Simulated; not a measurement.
What does this script print? It uses the DFT code, driven from Python.

The script reads `ch6bclosi.xyz`:
```text
11

C    -0.65400   -0.71720    1.46060
B     0.21480   -0.89910    0.17180
Cl    1.80490   -1.76160    0.34640
O    -0.19460   -0.52840   -1.16500
Si    0.28230    1.05940   -1.47150
H    -0.17450   -0.00410    2.17290
H    -1.62780   -0.18670    1.15090
H    -0.88340   -1.63360    1.91670
H    -0.26740    2.00070   -0.40090
H     1.75350    1.11530   -1.40000
H    -0.18840    1.49820   -2.76130
```

Script `run_energy.py`:
```python
from pathlib import Path
import argparse
import warnings

import dft
import numpy as np
import pandas as pd

parser = argparse.ArgumentParser(description='Single point of CH6BClOSi.')
parser.add_argument('--basis', default='def2-SVP', help='Gaussian basis set')
parser.add_argument('--xc', required=True, help='exchange-correlation functional')
args = parser.parse_args()

warnings.simplefilter('ignore', dft.DeckWarning)

mol = dft.Crystal.molecule_from_extxyz('ch6bclosi.xyz')

model = (
    mol.calculation()
    .basis(gaussian=args.basis)
    .functional(args.xc)
    .forces()
    .orbitals()
)
outcome = model.run(runs_dir='runs')
report = outcome.report

print(f'E = {report["free_energy_ev"]:.6f} eV = {report["free_energy_ev"] / 27.211386246:.7f} Ha')
print('converged:', report['converged'], ' doubts:', report['published_state_doubts'] or 'none')

symbols = [site.symbol for site in mol.cartesian_sites]
print('forces (eV/A)')
for symbol, f in zip(symbols, report['forces_ev_ang']):
    print(f'  {symbol:2s} {f[0]:9.4f} {f[1]:9.4f} {f[2]:9.4f}')

charges = report['charge_distribution']
table = pd.DataFrame({'atom': symbols, 'mulliken': charges['mulliken_charges_e'], 'lowdin': charges['lowdin_charges_e']})
print(table.round(3).to_string())
print('dipole (e A):', np.round(charges['dipole_moment_e_ang'], 4) + 0.0)

lines = Path(report['orbitals_path']).read_text().splitlines()
field_of = lambda key: [line.split('=')[1].strip() for line in lines if line.startswith(key)]
orbitals = [(27.211386 * float(e), s, float(n)) for e, s, n in zip(field_of('Ene='), field_of('Spin='), field_of('Occup='))]
homo = max(e for e, _, n in orbitals if n > 0.5)
lumo = min(e for e, _, n in orbitals if n < 0.5)
for e, spin, n in sorted(orbitals):
    if homo - 10 < e < lumo + 5:
        print(f'{spin:6s} {e:10.3f} eV  occupation {n:.0f}')
```

Output of `python run_energy.py --xc pbe`:
```text
E = -24237.848954 eV = -890.7245201 Ha
converged: True  doubts: none
forces (eV/A)
  C    -0.8363    3.2507   -1.7179
  B    -0.0894   -0.7332   -1.6228
  Cl   -0.4795    0.3505   -0.2092
  O     0.6879   -0.4971    2.4341
  Si   -0.0096    0.5262    0.8037
  H     0.0811   -0.4116    0.0430
  H     0.8234   -0.6894    0.4007
  H    -0.3532   -1.8715    1.1450
  H     0.0582   -0.2263   -0.2058
  H     0.5452    0.1093   -0.0433
  H    -0.4279    0.1924   -1.0276
   atom  mulliken  lowdin
0     C    -0.076   0.006
1     B     0.029  -0.688
2    Cl    -0.095   0.314
3     O    -0.292   0.143
4    Si     0.428   0.319
5     H     0.076   0.052
6     H     0.056   0.049
7     H     0.064   0.023
8     H    -0.075  -0.073
9     H    -0.062  -0.069
10    H    -0.054  -0.075
dipole (e A): [-0.1695  0.2363  0.1211]
Alpha     -13.904 eV  occupation 2
Alpha     -12.054 eV  occupation 2
Alpha     -10.875 eV  occupation 2
Alpha     -10.624 eV  occupation 2
Alpha     -10.136 eV  occupation 2
Alpha      -9.806 eV  occupation 2
Alpha      -9.190 eV  occupation 2
Alpha      -8.616 eV  occupation 2
Alpha      -8.297 eV  occupation 2
Alpha      -7.843 eV  occupation 2
Alpha      -7.206 eV  occupation 2
Alpha      -7.091 eV  occupation 2
Alpha      -1.842 eV  occupation 0
Alpha      -0.394 eV  occupation 0
Alpha       0.910 eV  occupation 0
Alpha       1.202 eV  occupation 0
Alpha       1.400 eV  occupation 0
Alpha       1.981 eV  occupation 0
Alpha       2.364 eV  occupation 0
Alpha       2.959 eV  occupation 0
Alpha       3.067 eV  occupation 0
```

Reading the output:
- Total energies depend on the basis set; only differences at equal settings carry meaning.
- The geometry is a force-field or estimated start, not a minimum of this method, and the basis set is short of its limit.
- The Löwdin charges here are taken after orthogonalising the functions within each atom; they differ from plain Löwdin charges, and their signs can be unphysical.
- Alpha marks a spatial orbital of a restricted run, filled by both spins.
- Levels such as HOMO and LUMO are orbital energies: with these approximate functionals they aren't the ionisation energy and electron affinity, and their gap isn't the fundamental gap.
- Wall time of the script: 4.6 s on 1 thread of Arm Neoverse V1, on a shared host, peak memory 0.25 GiB.
